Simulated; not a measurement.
# InGeC2: a trial structure relaxed, part 2 of 3

Aim: relax InGeC2 from this start, layered alpha-NaFeO2 type (R-3m, No. 166), and see where it ends.

DFT PBE, scalar-relativistic, plane waves, PAW.

## (3) Coarse relaxation


input.yaml

```yaml
crystal:
  lattice:
    - [1.6623889438, 0.9597807042, 5.8498205543]
    - [-1.6623889438, 0.9597807042, 5.8498205543]
    - [0.0, -1.9195614085, 5.8498205543]
  atoms:
    - { symbol: In, position: [0.0, 0.0, 0.0] }
    - { symbol: Ge, position: [0.5, 0.5, 0.5] }
    - { symbol: C, position: [0.222, 0.222, 0.222] }
    - { symbol: C, position: [0.778, 0.778, 0.778] }
basis:
  ecutwfc: 420
kpoints:
  mp_grid: { grid: [6, 6, 6] }
hamiltonian:
  xc: pbe
scf:
  occupations: { method: gaussian, width: 0.1 }
  lower_state_search: "off"
output:
  forces: true
  stress: true
  eigenvalues: true
relax:
  adjacent_minimum: "off"
  f_tol: 0.04
  max_steps: 70
  cell: { stress_tol: 0.4 }
```

The run is started by

```sh
$ dft run input.yaml --threads 1 --pin off --max-ram 2560MiB --backend cpu --events-out ev --progress --plain --runs-dir out
```

Output:

```text
Warning: RAYON_NUM_THREADS=1 ignored (pool sized by the plan → 1); use --threads N
basis.fft_grid_basis auto: the FFT boxes are laid along the combinations [[1, 0, -1], [0, 1, -1], [0, 0, 1]] of the cell's own vectors, 3.325, 3.325 and 6.157 Å long. The dense box has 24×24×45 points. Along the cell's own vectors, as sized, it would have 45×45×45, 3.52 times as many. Of the 12 symmetry operations that the crystal satisfies within crystal.symmetry.tolerance (time reversal apart; of a slab, those that keep its plane) the dense box along the cell's own vectors carries 12, and the one as laid loses 8 of those. basis.fft_grid_basis: typed keeps the cell's own vectors: state it where this run's energies or levels are differenced outside the engine with another run's, or held beside a run that keeps those vectors.
Engine: dft, aarch64-unknown-linux-gnu
Pseudopotentials: kind: paw
Pseudopotential: In, paw, valence charge 13, recommended cutoff 420 eV (normal), In.paw
Pseudopotential: Ge, paw, valence charge 14, recommended cutoff 420 eV (normal), Ge.paw
Pseudopotential: C, paw, valence charge 4, recommended cutoff 420 eV (normal), C.paw
Functional definition: PBE
  parameter kappa = 0.804
  parameter beta = 0.06672455060314922
  exchange = pbe_x(kappa = kappa, mu = beta*pi^2/3)
  correlation = pbe_c(beta = beta)
Crystal: 4 atoms, lattice volume = 56.001 Å³
Basis set: ecut = 420 eV, 1093 PW (Γ), FFT grids on a1−a3, a2−a3, a3, exchange–correlation on 48×48×90 points (8 copies of the dense FFT grid, shifted against one another)
Bands: 22, of which v1, the nominal top of the filled ones, is band 18 counted from 1 (17 counted from 0)
Symmetry: 12 space group operations
Space group: R-3m (ITA 166), of the structure as read, at distance tolerance 3.8e-5 Å
k-points: 32 of 216
Non-local potential: In, projectors of the file, l = 0: 2, l = 1: 2, l = 2: 2, l = 3: 2
Non-local potential: Ge, projectors of the file, l = 0: 2, l = 1: 2, l = 2: 3, l = 3: 1
Non-local potential: C, projectors of the file, l = 0: 2, l = 1: 2, l = 2: 1
PAW form: soft (Blöchl's): semilocal exchange-correlation on the pseudo side does not see the compensation charge
PAW one-centre angular grid: In, 590 points (default); XC on 64 Gauss nodes
PAW one-centre angular grid: Ge, 590 points (default); XC on 64 Gauss nodes
PAW one-centre angular grid: C, 110 points (default); XC on 64 Gauss nodes
Initial density: superposition of atomic densities (neutral atoms: chi_scale 0, normalization atom), corrected by the library's trained network
Initial wavefunctions: pseudopotential atomic-orbital guess
Functional: x = pbe(κ = 0.804, μ = 0.2195149727645171), c = pbe(β = 0.06672455060314922)
SCF iter   1: F=—  HF=-10388.556941 eV  |F-HF|=—  |Δ(HF+E_count)|=         —  Δρ=7.00e-3  dr2=1.76e-2  ethr=1.77e-3  ⟨swp⟩=5.5  Hψ=3142  notcnv=0
preconditioner: auto → none  [insulator: Δε(μ)=0.106 eV  Ē_g=16.763 eV  σ=0.100 eV  W_gap=0.52  n_scr=16 (ndim 8)  ℏωp=29.4 eV  f_vac=0.000  D(μ)=1.86/eV (n_scr^D=16)  ε∞_Penn≈4.1]
SCF iter   2: F=—  HF=-10388.553108 eV  |F-HF|=—  |Δ(HF+E_count)|=   3.83e-3  Δρ=2.94e-3  dr2=2.00e-3  ethr=5.04e-5  ⟨swp⟩=1.2  Hψ=1022  notcnv=0
SCF iter   3: F=—  HF=-10388.553148 eV  |F-HF|=—  |Δ(HF+E_count)|=   3.97e-5  Δρ=5.80e-4  dr2=1.99e-4  ethr=5.71e-6  ⟨swp⟩=2.5  Hψ=1030  notcnv=0
SCF iter   4: F=—  HF=-10388.553134 eV  |F-HF|=—  |Δ(HF+E_count)|=   1.40e-5  Δρ=1.49e-4  dr2=1.58e-5  ethr=5.70e-7  ⟨swp⟩=2.2  Hψ=936  notcnv=0
SCF iter   5: F=—  HF=-10388.553145 eV  |F-HF|=—  |Δ(HF+E_count)|=   1.12e-5  Δρ=4.70e-5  dr2=7.60e-7  ethr=4.51e-8  ⟨swp⟩=2.2  Hψ=945  notcnv=0
SCF iter   6: F=-10388.553146 eV  HF=-10388.553146 eV  |F-HF|=3.98e-8  |Δ(HF+E_count)|=   2.42e-7  Δρ=1.21e-5  dr2=3.95e-8  ethr=2.86e-10  ⟨swp⟩=5.6  Hψ=3078  notcnv=0
SCF 1 converged in 6 iterations: F = -10388.553146 eV  dr2 = 3.95e-8
relax step   1: F+E_penalty+E_count = -10388.55314562 eV  Δ(F+E_penalty+E_count) = +0.000e0 eV  max|allowed force component| = 1.259e0 eV/Å  Δτ_max = 0.0000 Å  P = -6.235 GPa  Ω = 56.001 Å³  (6 SCF iters, dr2 threshold 1.00e-7 eV, accepted)
Crystal: 4 atoms, lattice volume = 49.369 Å³
Basis set: ecut = 420 eV, 991 PW (Γ), FFT grids on a1−a3, a2−a3, a3, exchange–correlation on 48×48×90 points (8 copies of the dense FFT grid, shifted against one another)
Initial density: handed on by an earlier stage of this run
Initial wavefunctions: those handed on with the density
iter 1 solved again at ethr=1.36e-3 eV; its pass at ethr=3.10e-3 eV (dr2=4.75e-1 eV) is discarded
SCF iter   1: F=—  HF=-10389.260687 eV  |F-HF|=—  |Δ(HF+E_count)|=         —  Δρ=2.75e-2  dr2=4.74e-1  ethr=1.36e-3  ⟨swp⟩=1.0  Hψ=3901  notcnv=0
preconditioner: auto → Kerker (q_TF=auto, 2.576 Å⁻¹)  [metal: Δε(μ)=0.013 eV  Ē_g=17.409 eV  σ=0.100 eV  W_gap=0.08  n_scr=16 (ndim 8)  ℏωp=31.3 eV  f_vac=0.000  D(μ)=2.20/eV (n_scr^D=22)]
SCF iter   2: F=—  HF=-10389.170298 eV  |F-HF|=—  |Δ(HF+E_count)|=   9.04e-2  Δρ=1.51e-2  dr2=1.44e-1  ethr=1.35e-3  ⟨swp⟩=2.0  Hψ=855  notcnv=0
SCF iter   3: F=—  HF=-10389.133651 eV  |F-HF|=—  |Δ(HF+E_count)|=   3.66e-2  Δρ=2.37e-3  dr2=2.17e-3  ethr=4.11e-4  ⟨swp⟩=2.0  Hψ=1038  notcnv=0
SCF iter   4: F=—  HF=-10389.133668 eV  |F-HF|=—  |Δ(HF+E_count)|=   1.75e-5  Δρ=8.78e-4  dr2=2.75e-4  ethr=6.21e-6  ⟨swp⟩=2.0  Hψ=1295  notcnv=0
SCF iter   5: F=—  HF=-10389.133365 eV  |F-HF|=—  |Δ(HF+E_count)|=   3.03e-4  Δρ=1.96e-4  dr2=2.45e-5  ethr=7.85e-7  ⟨swp⟩=2.0  Hψ=1248  notcnv=0
SCF iter   6: F=—  HF=-10389.133371 eV  |F-HF|=—  |Δ(HF+E_count)|=   5.90e-6  Δρ=5.63e-5  dr2=3.33e-6  ethr=7.00e-8  ⟨swp⟩=3.0  Hψ=1280  notcnv=0
SCF iter   7: F=-10389.133370 eV  HF=-10389.133370 eV  |F-HF|=1.00e-7  |Δ(HF+E_count)|=   1.91e-7  Δρ=1.13e-5  dr2=1.51e-7  ethr=1.14e-9  ⟨swp⟩=3.2  Hψ=2699  notcnv=0
SCF 2 converged in 7 iterations: F = -10389.133370 eV  dr2 = 1.51e-7
relax step   2: F+E_penalty+E_count = -10389.13337038 eV  Δ(F+E_penalty+E_count) = -5.802e-1 eV  max|allowed force component| = 8.112e-1 eV/Å  Δτ_max = 0.1949 Å  P = -0.074 GPa  Ω = 49.369 Å³  energy of the carried Pulay correction = +9.181e-3 eV  (7 SCF iters, dr2 threshold 4.00e-7 eV, accepted)
Crystal: 4 atoms, lattice volume = 46.296 Å³
Basis set: ecut = 420 eV, 899 PW (Γ), FFT grids on a1−a3, a2−a3, a3, exchange–correlation on 48×48×90 points (8 copies of the dense FFT grid, shifted against one another)
iter 1 solved again at ethr=5.87e-4 eV; its pass at ethr=3.10e-3 eV (dr2=2.05e-1 eV) is discarded
SCF iter   1: F=—  HF=-10389.175029 eV  |F-HF|=—  |Δ(HF+E_count)|=         —  Δρ=1.81e-2  dr2=2.06e-1  ethr=5.87e-4  ⟨swp⟩=1.0  Hψ=3950  notcnv=0
preconditioner: auto → Kerker (q_TF=auto, 2.604 Å⁻¹)  [metal: Δε(μ)=0.046 eV  Ē_g=18.081 eV  σ=0.100 eV  W_gap=0.24  n_scr=16 (ndim 8)  ℏωp=32.3 eV  f_vac=0.000  D(μ)=1.81/eV (n_scr^D=16)]
SCF iter   2: F=—  HF=-10389.135271 eV  |F-HF|=—  |Δ(HF+E_count)|=   3.98e-2  Δρ=9.61e-3  dr2=6.58e-2  ethr=5.87e-4  ⟨swp⟩=2.0  Hψ=830  notcnv=0
SCF iter   3: F=—  HF=-10389.118119 eV  |F-HF|=—  |Δ(HF+E_count)|=   1.72e-2  Δρ=1.54e-3  dr2=1.89e-3  ethr=1.88e-4  ⟨swp⟩=2.0  Hψ=1010  notcnv=0
SCF iter   4: F=—  HF=-10389.117920 eV  |F-HF|=—  |Δ(HF+E_count)|=   1.99e-4  Δρ=6.26e-4  dr2=2.71e-4  ethr=5.40e-6  ⟨swp⟩=2.0  Hψ=1231  notcnv=0
SCF iter   5: F=—  HF=-10389.117727 eV  |F-HF|=—  |Δ(HF+E_count)|=   1.92e-4  Δρ=1.92e-4  dr2=4.32e-5  ethr=7.73e-7  ⟨swp⟩=2.0  Hψ=1220  notcnv=0
SCF iter   6: F=—  HF=-10389.117722 eV  |F-HF|=—  |Δ(HF+E_count)|=   5.54e-6  Δρ=7.51e-5  dr2=3.33e-6  ethr=1.23e-7  ⟨swp⟩=2.0  Hψ=834  notcnv=0
SCF iter   7: F=-10389.117721 eV  HF=-10389.117721 eV  |F-HF|=1.91e-8  |Δ(HF+E_count)|=   4.10e-7  Δρ=1.39e-5  dr2=1.06e-7  ethr=1.14e-9  ⟨swp⟩=6.2  Hψ=3141  notcnv=0
SCF 3 converged in 7 iterations: F = -10389.117721 eV  dr2 = 1.06e-7
relax step   3: F+E_penalty+E_count = -10389.11772124 eV  Δ(F+E_penalty+E_count) = +1.565e-2 eV  max|allowed force component| = 6.129e-1 eV/Å  Δτ_max = 0.1445 Å  P = +8.336 GPa  Ω = 46.296 Å³  energy of the carried Pulay correction = +1.384e-2 eV  (7 SCF iters, dr2 threshold 4.00e-7 eV, rejected (line search))
Crystal: 4 atoms, lattice volume = 49.349 Å³
iter 1 solved again at ethr=2.95e-4 eV; its pass at ethr=3.10e-3 eV (dr2=1.03e-1 eV) is discarded
SCF iter   1: F=—  HF=-10389.234068 eV  |F-HF|=—  |Δ(HF+E_count)|=         —  Δρ=1.25e-2  dr2=1.03e-1  ethr=2.95e-4  ⟨swp⟩=1.0  Hψ=3985  notcnv=0
preconditioner: auto → Kerker (q_TF=auto, 2.576 Å⁻¹)  [metal: Δε(μ)=0.062 eV  Ē_g=17.823 eV  σ=0.100 eV  W_gap=0.34  n_scr=16 (ndim 8)  ℏωp=31.3 eV  f_vac=0.000  D(μ)=1.11/eV (n_scr^D=2)]
SCF iter   2: F=—  HF=-10389.212696 eV  |F-HF|=—  |Δ(HF+E_count)|=   2.14e-2  Δρ=6.34e-3  dr2=2.78e-2  ethr=2.94e-4  ⟨swp⟩=1.7  Hψ=748  notcnv=0
SCF iter   3: F=—  HF=-10389.205277 eV  |F-HF|=—  |Δ(HF+E_count)|=   7.42e-3  Δρ=1.14e-3  dr2=5.45e-4  ethr=7.93e-5  ⟨swp⟩=2.0  Hψ=915  notcnv=0
SCF iter   4: F=—  HF=-10389.205237 eV  |F-HF|=—  |Δ(HF+E_count)|=   3.95e-5  Δρ=4.89e-4  dr2=1.09e-4  ethr=1.56e-6  ⟨swp⟩=2.0  Hψ=1217  notcnv=0
SCF iter   5: F=—  HF=-10389.205216 eV  |F-HF|=—  |Δ(HF+E_count)|=   2.06e-5  Δρ=1.11e-4  dr2=1.17e-5  ethr=3.12e-7  ⟨swp⟩=2.8  Hψ=1085  notcnv=0
SCF iter   6: F=—  HF=-10389.205208 eV  |F-HF|=—  |Δ(HF+E_count)|=   8.37e-6  Δρ=3.03e-5  dr2=1.09e-6  ethr=3.34e-8  ⟨swp⟩=2.6  Hψ=1129  notcnv=0
SCF iter   7: F=—  HF=-10389.205214 eV  |F-HF|=—  |Δ(HF+E_count)|=   6.08e-6  Δρ=7.26e-6  dr2=5.72e-8  ethr=3.10e-9  ⟨swp⟩=2.1  Hψ=853  notcnv=0
SCF iter   8: F=—  HF=-10389.205214 eV  |F-HF|=—  |Δ(HF+E_count)|=   2.73e-9  Δρ=2.11e-6  dr2=2.80e-9  ethr=1.63e-10  ⟨swp⟩=2.2  Hψ=1031  notcnv=0
SCF iter   9: F=-10389.205214 eV  HF=-10389.205214 eV  |F-HF|=2.02e-10  |Δ(HF+E_count)|=  2.56e-10  Δρ=5.88e-7  dr2=3.47e-10  ethr=7.31e-12  ⟨swp⟩=4.1  Hψ=2194  notcnv=0
SCF 4 converged in 9 iterations: F = -10389.205214 eV  dr2 = 3.47e-10
relax step   4: F+E_penalty+E_count = -10389.20521414 eV  Δ(F+E_penalty+E_count) = -7.184e-2 eV  max|allowed force component| = 1.376e-1 eV/Å  Δτ_max = 0.0969 Å  P = -1.785 GPa  Ω = 49.349 Å³  energy of the carried Pulay correction = +9.212e-3 eV  (9 SCF iters, accepted)
Crystal: 4 atoms, lattice volume = 48.724 Å³
Basis set: ecut = 420 eV, 967 PW (Γ), FFT grids on a1−a3, a2−a3, a3, exchange–correlation on 48×48×90 points (8 copies of the dense FFT grid, shifted against one another)
iter 1 solved again at ethr=1.21e-5 eV; its pass at ethr=3.10e-3 eV (dr2=4.25e-3 eV) is discarded
SCF iter   1: F=—  HF=-10389.212752 eV  |F-HF|=—  |Δ(HF+E_count)|=         —  Δρ=2.54e-3  dr2=4.44e-3  ethr=1.21e-5  ⟨swp⟩=1.8  Hψ=3867  notcnv=0
preconditioner: auto → Kerker (q_TF=auto, 2.582 Å⁻¹)  [metal: Δε(μ)=0.082 eV  Ē_g=17.798 eV  σ=0.100 eV  W_gap=0.43  n_scr=16 (ndim 8)  ℏωp=31.5 eV  f_vac=0.000  D(μ)=1.65/eV (n_scr^D=16)]
SCF iter   2: F=—  HF=-10389.212043 eV  |F-HF|=—  |Δ(HF+E_count)|=   7.08e-4  Δρ=1.37e-3  dr2=1.50e-3  ethr=1.21e-5  ⟨swp⟩=1.0  Hψ=705  notcnv=0
SCF iter   3: F=—  HF=-10389.211708 eV  |F-HF|=—  |Δ(HF+E_count)|=   3.35e-4  Δρ=2.08e-4  dr2=5.20e-5  ethr=4.29e-6  ⟨swp⟩=2.0  Hψ=851  notcnv=0
SCF iter   4: F=—  HF=-10389.211703 eV  |F-HF|=—  |Δ(HF+E_count)|=   5.66e-6  Δρ=5.07e-5  dr2=2.11e-6  ethr=1.48e-7  ⟨swp⟩=2.6  Hψ=1237  notcnv=0
iter 5 did not close the SCF: its close was put off for the readings that it lacked (scf_convergence_deferred on its scf_iter line)
SCF iter   5: F=-10389.211701 eV  HF=-10389.211702 eV  |F-HF|=2.67e-7  |Δ(HF+E_count)|=   1.08e-6  Δρ=2.53e-5  dr2=3.58e-7  ethr=6.03e-9  ⟨swp⟩=2.0  Hψ=1246  notcnv=0
SCF iter   6: F=-10389.211702 eV  HF=-10389.211702 eV  |F-HF|=1.53e-8  |Δ(HF+E_count)|=   6.27e-8  Δρ=8.15e-6  dr2=4.21e-8  ethr=1.02e-9  ⟨swp⟩=2.4  Hψ=2587  notcnv=0
SCF 5 converged in 6 iterations: F = -10389.211702 eV  dr2 = 4.21e-8
relax step   5: F+E_penalty+E_count = -10389.21170160 eV  Δ(F+E_penalty+E_count) = -6.487e-3 eV  max|allowed force component| = 2.479e-2 eV/Å  Δτ_max = 0.0120 Å  P = +0.138 GPa  Ω = 48.724 Å³  energy of the carried Pulay correction = +1.014e-2 eV  (6 SCF iters, dr2 threshold 4.00e-7 eV, accepted)
Crystal: 4 atoms, lattice volume = 48.767 Å³
iter 1 solved again at ethr=1.94e-7 eV; its pass at ethr=3.10e-3 eV (dr2=6.79e-5 eV) is discarded
SCF iter   1: F=—  HF=-10389.211880 eV  |F-HF|=—  |Δ(HF+E_count)|=         —  Δρ=3.23e-4  dr2=6.88e-5  ethr=1.94e-7  ⟨swp⟩=2.0  Hψ=3726  notcnv=0
preconditioner: auto → Kerker (q_TF=auto, 2.582 Å⁻¹)  [metal: Δε(μ)=0.085 eV  Ē_g=17.805 eV  σ=0.100 eV  W_gap=0.40  n_scr=16 (ndim 8)  ℏωp=31.5 eV  f_vac=0.000  D(μ)=1.50/eV (n_scr^D=10)]
SCF iter   2: F=—  HF=-10389.211871 eV  |F-HF|=—  |Δ(HF+E_count)|=   8.54e-6  Δρ=1.84e-4  dr2=2.64e-5  ethr=1.94e-7  ⟨swp⟩=1.0  Hψ=704  notcnv=0
SCF iter   3: F=—  HF=-10389.211866 eV  |F-HF|=—  |Δ(HF+E_count)|=   5.25e-6  Δρ=2.65e-5  dr2=1.04e-6  ethr=7.53e-8  ⟨swp⟩=2.0  Hψ=814  notcnv=0
iter 4 did not close the SCF: its close was put off for the readings that it lacked (scf_convergence_deferred on its scf_iter line)
SCF iter   4: F=-10389.211866 eV  HF=-10389.211866 eV  |F-HF|=3.52e-8  |Δ(HF+E_count)|=   2.38e-7  Δρ=8.03e-6  dr2=2.65e-8  ethr=2.98e-9  ⟨swp⟩=2.1  Hψ=886  notcnv=0
iter 5 did not close the SCF: its close was put off for the readings that it lacked (scf_convergence_deferred on its scf_iter line)
SCF iter   5: F=-10389.211866 eV  HF=-10389.211866 eV  |F-HF|=1.77e-8  |Δ(HF+E_count)|=   9.56e-9  Δρ=3.99e-6  dr2=9.07e-9  ethr=7.57e-11  ⟨swp⟩=2.0  Hψ=1236  notcnv=0
SCF iter   6: F=-10389.211866 eV  HF=-10389.211866 eV  |F-HF|=4.60e-10  |Δ(HF+E_count)|=   6.53e-9  Δρ=1.30e-6  dr2=1.10e-9  ethr=2.59e-11  ⟨swp⟩=1.2  Hψ=2088  notcnv=0
SCF 6 converged in 6 iterations: F = -10389.211866 eV  dr2 = 1.10e-9
relax step   6: F+E_penalty+E_count = -10389.21186591 eV  Δ(F+E_penalty+E_count) = -1.643e-4 eV  max|allowed force component| = 3.334e-3 eV/Å  Δτ_max = 0.0018 Å  P = -0.001 GPa  Ω = 48.767 Å³  energy of the carried Pulay correction = +1.007e-2 eV  (6 SCF iters, dr2 threshold 4.00e-7 eV, accepted)
Basis set: ecut = 420 eV, 967 PW (Γ), FFT grids on a1−a3, a2−a3, a3, exchange–correlation on 48×48×80 points (8 copies of the dense FFT grid, shifted against one another)
Initial wavefunctions: pseudopotential atomic-orbital guess (no wavefunctions were taken with the density)
iter 1 solved again at ethr=1.36e-7 eV; its pass at ethr=3.10e-3 eV (dr2=4.75e-5 eV) is discarded
SCF iter   1: F=—  HF=-10389.205384 eV  |F-HF|=—  |Δ(HF+E_count)|=         —  Δρ=3.61e-4  dr2=1.03e-5  ethr=1.36e-7  ⟨swp⟩=2.7  Hψ=4609  notcnv=0
preconditioner: auto → Kerker (q_TF=auto, 2.582 Å⁻¹)  [metal: Δε(μ)=0.085 eV  Ē_g=17.805 eV  σ=0.100 eV  W_gap=0.41  n_scr=16 (ndim 8)  ℏωp=31.5 eV  f_vac=0.000  D(μ)=1.51/eV (n_scr^D=10)]
SCF iter   2: F=—  HF=-10389.205400 eV  |F-HF|=—  |Δ(HF+E_count)|=   1.65e-5  Δρ=1.96e-4  dr2=3.10e-6  ethr=2.94e-8  ⟨swp⟩=2.0  Hψ=1200  notcnv=0
SCF iter   3: F=—  HF=-10389.205416 eV  |F-HF|=—  |Δ(HF+E_count)|=   1.57e-5  Δρ=5.07e-5  dr2=2.79e-7  ethr=8.86e-9  ⟨swp⟩=2.8  Hψ=1217  notcnv=0
SCF iter   4: F=—  HF=-10389.205416 eV  |F-HF|=—  |Δ(HF+E_count)|=   3.44e-7  Δρ=9.74e-6  dr2=3.40e-8  ethr=7.97e-10  ⟨swp⟩=2.0  Hψ=1257  notcnv=0
iter 5 did not close the SCF: its close was put off for the readings that it lacked (scf_convergence_deferred on its scf_iter line)
SCF iter   5: F=-10389.205416 eV  HF=-10389.205416 eV  |F-HF|=2.73e-11  |Δ(HF+E_count)|=   9.24e-9  Δρ=1.87e-6  dr2=1.44e-9  ethr=9.71e-11  ⟨swp⟩=2.0  Hψ=1249  notcnv=0
SCF iter   6: F=-10389.205416 eV  HF=-10389.205416 eV  |F-HF|=6.73e-11  |Δ(HF+E_count)|=  4.73e-10  Δρ=4.05e-7  dr2=1.18e-10  ethr=4.11e-12  ⟨swp⟩=2.0  Hψ=2270  notcnv=0
SCF 7 converged in 6 iterations: F = -10389.205416 eV  dr2 = 1.18e-10
relax step   7: F+E_penalty+E_count = -10389.20541617 eV  Δ(F+E_penalty+E_count) = +6.450e-3 eV  max|allowed force component| = 2.235e-3 eV/Å  Δτ_max = 0.0000 Å  P = -0.141 GPa  Ω = 48.767 Å³  stress off target by 1.69e-1 GPa  SCF on the basis re-selected at this cell (its energy is not comparable with the rows above)  (6 SCF iters)
basis re-selected at this cell: Δ(F+E_penalty+E_count) = +6.450e-3 eV, ΔP = -0.140 GPa vs the last step (what re-selecting the basis moved, of the pressure what is left beyond the Pulay correction that the steps carried, after the strain that the cell walked since its last selection, with what the two solves' SCF thresholds leave and, on support functions, any second-order correction that the steps lacked; it is no measure of the basis error at this ecutwfc). The dense FFT grid was sized anew with the basis: this SCF ran on 24×24×40 points, the steps before it on 24×24×45, so part of this shift can come from that change (see relax.cell in the input reference). This SCF's stress stands 1.69e-1 GPa from its target on what of the cell is left free (relax.cell.stress_tol is 4.00e-1 GPa) and its largest allowed force component is 2.23e-3 eV/Å (relax.f_tol is 4.00e-2 eV/Å): within both
SCF converged after 6 iterations
Free energy (F): -10389.205416 eV
Harris-Foulkes:  -10389.205416 eV  (|F-HF|=6.73e-11)
Internal energy: -10389.197871 eV  (E = F + TS)
E sigma→0 (E₀):  -10389.201644 eV
Entropy (-TS):   -0.007545 eV (-1.886 meV/atom)
Fermi energy:    12.825852 eV
--- Per-component energies (eV) ---
  E_band       = -25.086487
  E_kinetic    = 525.887254
  E_local      = -3122.481771  (includes V_loc(G=0)·N_el)
  E_nonlocal   = 843.789480
  E_hartree    = 1321.881375
  E_xc         = -385.173901
  E_vxc        = -281.170165  (∫ρ·V_xc dr)
  E_paw        = -6376.324127  (= ΣΔE_a)
  E_vpaw       = -634.874604  (= ΣTr[D̂ρ^β])
  E_aug_tail   = 0.000393  (compensation charges beyond the density's cutoff)
  E_ewald      = -3196.776575
  E_smearing   = -0.007545  (= −TS)
  E_closure    = -0.000000  (closes the sum)
  Σ components = -10389.205416   (vs F -10389.205416, Δ=0.00e0)
--- Forces (eV/Å), atoms counted from 1 ---
  atom   1  In     0.00000000     0.00000000    -0.00000000
  atom   2  Ge     0.00000000     0.00000000     0.00000000
  atom   3  C      0.00000000    -0.00000000     0.00223453
  atom   4  C      0.00000000     0.00000000    -0.00223453
  max |Σ_I F_I| component: 8.67e-19 eV/Å
--- Stress (GPa, compression-positive) ---
       -0.169486       0.000000       0.000000
        0.000000      -0.169486      -0.000000
        0.000000      -0.000000      -0.083717
  P = ⅓ Tr σ = -0.1409 GPa (-1.409 kbar)
--- Band table (eV; the first three rows and the last of 32) ---
  k-point 0: bands = ["-11.6912", "-11.6912", "-11.6845", "-11.6535", "-11.6535", "-2.3737", "-1.6509", "-1.6509", "-1.6368", "-1.3756", "-1.3756", "1.7272", "4.2329", "12.6386", "12.7392", "12.7392", "13.2040", "13.2040", "15.1316", "17.1175", "18.9075", "18.9075"]
  k-point 1: bands = ["-11.7002", "-11.6811", "-11.6753", "-11.6599", "-11.6521", "-1.9849", "-1.7437", "-1.5496", "-1.5167", "-1.4271", "-1.3956", "2.2030", "4.8153", "10.1557", "11.2783", "11.9179", "12.6701", "13.0353", "16.4686", "16.7628", "18.9112", "20.0114"]
  k-point 2: bands = ["-11.7209", "-11.6768", "-11.6731", "-11.6508", "-11.6369", "-2.0053", "-1.7141", "-1.4888", "-1.4553", "-1.3187", "-0.1675", "3.1600", "5.9051", "7.3570", "8.6591", "10.9254", "12.0748", "12.4147", "14.9472", "16.4452", "18.7848", "20.0474"]
  k-point 31: bands = ["-11.6912", "-11.6912", "-11.6841", "-11.6534", "-11.6534", "-1.8213", "-1.6861", "-1.6514", "-1.6514", "-1.3755", "-1.3755", "-0.0144", "8.0005", "8.6211", "12.9027", "12.9027", "12.9304", "12.9304", "16.9092", "17.6232", "18.9972", "19.8378"]
--- Relaxed structure (6 steps of the walk, 5 accepted, 1 SCFs on fresh bases) ---
  F+E_penalty+E_count = -10389.20541617 eV   max|allowed force component| = 2.235e-3 eV/Å   (the final SCF, on the basis selected at the relaxed cell)
  cell:  # Å, volume = 48.7674 Å³
    - [1.6039490809328576, 0.9260404336274467, 5.472143577457777]
    - [-1.6039490809328576, 0.9260404336274467, 5.472143577457777]
    - [-7.530598289957132e-34, -1.8520808673016653, 5.472143577449861]
  atoms:
    - { symbol: In, position: [-7.907813968603354e-19, -7.907813968603355e-19, -7.907813968397373e-19] }
    - { symbol: Ge, position: [0.5000000000000001, 0.5000000000000001, 0.5000000000000001] }
    - { symbol: C, position: [0.23804740099196955, 0.23804740099196955, 0.23804740099196955] }
    - { symbol: C, position: [0.7619525990080305, 0.7619525990080305, 0.7619525990080304] }
```

Run time: 20 s. Hardware: 1 thread of Arm Neoverse V1, shared host; peak memory 0.36 GiB.

Relaxation path:

| step | energy from step 1 (eV/cell) | largest force component (eV/Å) | pressure (GPa) | volume (Å³) |
| --- | --- | --- | --- | --- |
| 1 | 0.0000 | 1.2595 | -6.24 | 56.00 |
| 2 | -0.5802 | 0.8112 | -0.07 | 49.37 |
| 3 | -0.5646 | 0.6129 | 8.34 | 46.30 |
| 4 | -0.6521 | 0.1376 | -1.78 | 49.35 |
| 5 | -0.6586 | 0.0248 | 0.14 | 48.72 |
| 6 | -0.6587 | 0.0033 | 0.00 | 48.77 |
| 7 | -0.6523 | 0.0022 | -0.14 | 48.77 |

Step 1 is the start. Step 7 repeats the geometry before it on a plane-wave basis chosen anew for that cell, so its energy need not be comparable with the rows above. Step 3 was tried and not accepted.

Lengths and angles in the start's conventional setting:

|  | before | after | change |
| --- | --- | --- | --- |
| a (Å) | 3.325 | 3.208 | -3.5 % |
| b (Å) | 3.325 | 3.208 | -3.5 % |
| c (Å) | 17.549 | 16.416 | -6.5 % |
| volume (Å³/atom) | 14.00 | 12.19 | -12.9 % |
| shortest distance (Å) | 2.151 | 2.192 | +1.9 % |
| space group (0.01 Å) | R-3m | R-3m | same |

Forces and stress were held to the start's 12 operations: a distortion of lower symmetry was not tested.

(Part 2 of 3 ends here.)
